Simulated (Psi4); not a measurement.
**BH3O3 (B(OH)3): r2SCAN/def2-SVPD**

Aim: the vertical electron affinity of BH3O3 (B(OH)3) at r2SCAN/def2-SVPD, from 2 runs. 

The results are computed with Psi4 1.11.

4 further runs of the same task are left out: 3 that didn't finish, 1 set aside as unsound or not needed.

**1. The system as given**

The species is BH3O3 (7 atoms), meant as a singlet with charge 0. SMILES: `OB(O)O`. The coordinates come from a GFN2-xTB relaxation. This is a higher conformer, about 20 kJ/mol above the lowest found by a separate search.

Bond lengths: B1–O2 1.350 Å, B1–O4 1.372 Å, B1–O6 1.357 Å, O2–H3 0.957 Å, O4–H5 0.955 Å, O6–H7 0.956 Å. Angles: O2–B1–O4 118.3°, O2–B1–O6 117.6°, O4–B1–O6 124.1°, B1–O2–H3 113.2°, B1–O4–H5 117.5°, B1–O6–H7 116.7°.

**2. A single-point energy at r2SCAN/def2-SVPD**

The input, job.py:

```python
import psi4

psi4.set_memory('1600 MB')
psi4.set_num_threads(1)
psi4.set_output_file('run.log', False)

molecule = psi4.geometry("""
0 1
B      0.179410    -0.132540    -0.077360
O      1.490810    -0.199570    -0.389610
H      1.952260     0.628070    -0.259260
O     -0.320640     1.062710     0.374830
H     -1.250820     1.097850     0.589780
O     -0.562320    -1.258630    -0.232330
H     -1.488690    -1.197890    -0.006060
symmetry c1
no_reorient
no_com
""")

psi4.set_options({
    'puream': True,
    'e_convergence': 1e-09,
    'd_convergence': 1e-08,
    'scf_type': 'pk',
    'dft_radial_points': 99,
    'dft_spherical_points': 590,
})

energy_value = psi4.energy("r2scan/def2-SVPD")
print(f'total energy {energy_value:.8f} hartree = {energy_value * 27.211386:.5f} eV')
for k, v in sorted(psi4.core.scalar_variables().items()):
    print(f'{k:45s} {v:18.10f}')
```

Started as:

```
python job.py
```

run.log:

```text
[...]
  Running in c1 symmetry.
[...]
  Nuclear repulsion =  116.751213015521472
[...]
  Multiplicity = 1
[...]
  Nalpha       = 16
  Nbeta        = 16
[...]
    Number of basis functions: 113
[...]
   @RKS iter   1:  -251.74421508757609   -1.23715e-01   9.66793e-03 ADIIS/DIIS
[...]
   @RKS iter  11:  -252.19250876270647   -9.63496e-12   7.71781e-09 DIIS
[...]
    Orbital Energies [Eh]
    ---------------------
    Doubly Occupied:
       1A    -18.984371     2A    -18.980339     3A    -18.971257
       4A     -6.702357     5A     -1.010933     6A     -0.968837
       7A     -0.964232     8A     -0.563535     9A     -0.535744
      10A     -0.473225    11A     -0.395333    12A     -0.383140
      13A     -0.336868    14A     -0.315460    15A     -0.302130
      16A     -0.294429
[...]
  @RKS Final Energy:  -252.19250876270647
   => Energetics <=
    Nuclear Repulsion Energy =            116.7512130155214720
    One-Electron Energy =                -577.4771985209883951
    Two-Electron Energy =                 239.4485297445506546
    DFT Exchange-Correlation Energy =     -30.9150530017901701
    Empirical Dispersion Energy =           0.0000000000000000
    VV10 Nonlocal Energy =                  0.0000000000000000
    Total Energy =                       -252.1925087627064670
[...]
 Multipole Moments:
 ------------------------------------------------------------------------------------
     Multipole            Electronic (a.u.)      Nuclear  (a.u.)        Total (a.u.)
 ------------------------------------------------------------------------------------
 L = 1.  Multiply by 2.5417464519 to convert [e a0] to [Debye]
 Dipole X            :        -10.3016278            9.3968521           -0.9047757
 Dipole Y            :          6.8040723           -6.2334317            0.5706406
 Dipole Z            :          4.2163231           -3.8535673            0.3627558
 Magnitude           :                                                    1.1295315
[...]
```

Standard output:

```text
total energy -252.19250876 hartree = -6862.50770 eV
CURRENT ENERGY                                   -252.1925087627
CURRENT REFERENCE ENERGY                         -252.1925087627
DD SOLVATION ENERGY                                 0.0000000000
DFT FUNCTIONAL TOTAL ENERGY                      -252.1925087627
DFT TOTAL ENERGY                                 -252.1925087627
DFT VV10 ENERGY                                     0.0000000000
DFT XC ENERGY                                     -30.9150530018
GRID ELECTRONS ALPHA                               16.0000001703
GRID ELECTRONS BETA                                16.0000001703
GRID ELECTRONS TOTAL                               32.0000003406
NUCLEAR REPULSION ENERGY                          116.7512130155
ONE-ELECTRON ENERGY                              -577.4771985210
PCM POLARIZATION ENERGY                             0.0000000000
PE ENERGY                                           0.0000000000
SCF ITERATION ENERGY                             -252.1925087627
SCF ITERATIONS                                     11.0000000000
SCF TOTAL ENERGY                                 -252.1925087627
TWO-ELECTRON ENERGY                               239.4485297446
XC GRID RADIAL POINTS                              99.0000000000
XC GRID SPHERICAL POINTS                          590.0000000000
XC GRID TOTAL POINTS                           392860.0000000000
```

It took 31 s on 1 thread of Intel Xeon 6975P-C (Granite Rapids), shared host; peak memory 0.65 GiB.

**3. The doublet anion, same level**

The input, job.dat:

```
memory 1600 MB

molecule {
  -1 2
  B      0.179410    -0.132540    -0.077360
  O      1.490810    -0.199570    -0.389610
  H      1.952260     0.628070    -0.259260
  O     -0.320640     1.062710     0.374830
  H     -1.250820     1.097850     0.589780
  O     -0.562320    -1.258630    -0.232330
  H     -1.488690    -1.197890    -0.006060
  units angstrom
  symmetry c1
  no_reorient
  no_com
}

set basis def2-SVPD
set reference uks
set puream true
set e_convergence 1e-09
set d_convergence 1e-08
set scf_type pk
set dft_radial_points 99
set dft_spherical_points 590
set maxiter 200

e, wfn = energy("r2scan", return_wfn=True)
oeprop(wfn, "MULLIKEN_CHARGES", "QUADRUPOLE", "DIPOLE", title="R2SCAN")
```

Started as:

```
psi4 job.dat job.out -n 1
```

job.out, cut to the lines that bear on the results:

```text
[...]
  Running in c1 symmetry.
[...]
  Nuclear repulsion =  116.751213015521472
[...]
  Multiplicity = 2
[...]
  Nalpha       = 17
  Nbeta        = 16
[...]
    Number of basis functions: 113
[...]
   @UKS iter   1:  -251.34451080692801    2.75989e-01   1.10849e-02 DIIS/ADIIS
[...]
   @UKS iter  15:  -252.16632831440836   -3.49587e-12   8.61442e-09 DIIS
[...]
   @S^2 Observed:                7.504316928E-01
[...]
  @UKS Final Energy:  -252.16632831440836
   => Energetics <=
    Nuclear Repulsion Energy =            116.7512130155214720
    One-Electron Energy =                -582.8031235394437317
    Two-Electron Energy =                 244.9088327364560200
    DFT Exchange-Correlation Energy =     -31.0232505269421068
    Empirical Dispersion Energy =           0.0000000000000000
    VV10 Nonlocal Energy =                  0.0000000000000000
    Total Energy =                       -252.1663283144083607
[...]
 Multipole Moments:
 ------------------------------------------------------------------------------------
     Multipole            Electronic (a.u.)      Nuclear  (a.u.)        Total (a.u.)
 ------------------------------------------------------------------------------------
 L = 1.  Multiply by 2.5417464519 to convert [e a0] to [Debye]
 Dipole X            :         -8.9592780            9.3968521            0.4375742
 Dipole Y            :          6.6191332           -6.2334317            0.3857015
 Dipole Z            :          3.8649882           -3.8535673            0.0114209
 Magnitude           :                                                    0.5834100
 L = 2.  Multiply by 1.3450342976 to convert [e a0^2] to [Debye ang]
 Quadrupole XX       :       -133.3633568          103.1510412          -30.2123156
 Quadrupole XY       :         -6.5500653            7.4035721            0.8535068
[...]
  Mulliken Charges: (a.u.)
   Center  Symbol    Alpha    Beta     Spin     Total
       1     B     5.85953  2.00436  3.85517 -2.86389
       2     O     3.63199  4.24597 -0.61399  0.12204
       3     H     0.50079  0.41649  0.08430  0.08272
       4     O     2.73468  4.19273 -1.45805  1.07260
       5     H     0.50635  0.43669  0.06966  0.05695
       6     O     3.25586  4.26109 -1.00524  0.48305
       7     H     0.51080  0.44266  0.06814  0.04654
   Total alpha = 17.00000, Total beta = 16.00000, Total charge = -1.00000
    Psi4 run time: 0:01:02.75
```

It took 64 s on 1 thread of Intel Xeon 6975P-C (Granite Rapids), shared host; peak memory 0.66 GiB.

**4. Results**

Level: r2SCAN/def2-SVPD.

| quantity | value |
| --- | --- |
| singlet BH3O3: total energy | -252.19251 Eh |
| singlet BH3O3: dipole moment | 2.87 D |
| singlet BH3O3: HOMO energy | -8.01 eV |
| singlet BH3O3: LUMO energy | -0.40 eV |
| singlet BH3O3: HOMO–LUMO gap | 7.61 eV |
| doublet anion: total energy | -252.16633 Eh |
| doublet anion: HOMO energy (highest over α and β) | 2.24 eV |
| doublet anion: LUMO energy (lowest over α and β) | 3.06 eV |
| doublet anion: ⟨S²⟩ | 0.750 |
| vertical electron affinity (to the doublet anion) | -0.712 eV |

What this shows: The anion lies 0.71 eV (16.4 kcal/mol) above the neutral: the electron isn't bound at this level, and such a value depends on the basis. The HOMO (doublet anion) lies at positive energy, 2.24 eV, as semi-local functionals often give for anions; only total energies tell whether the electron is bound.
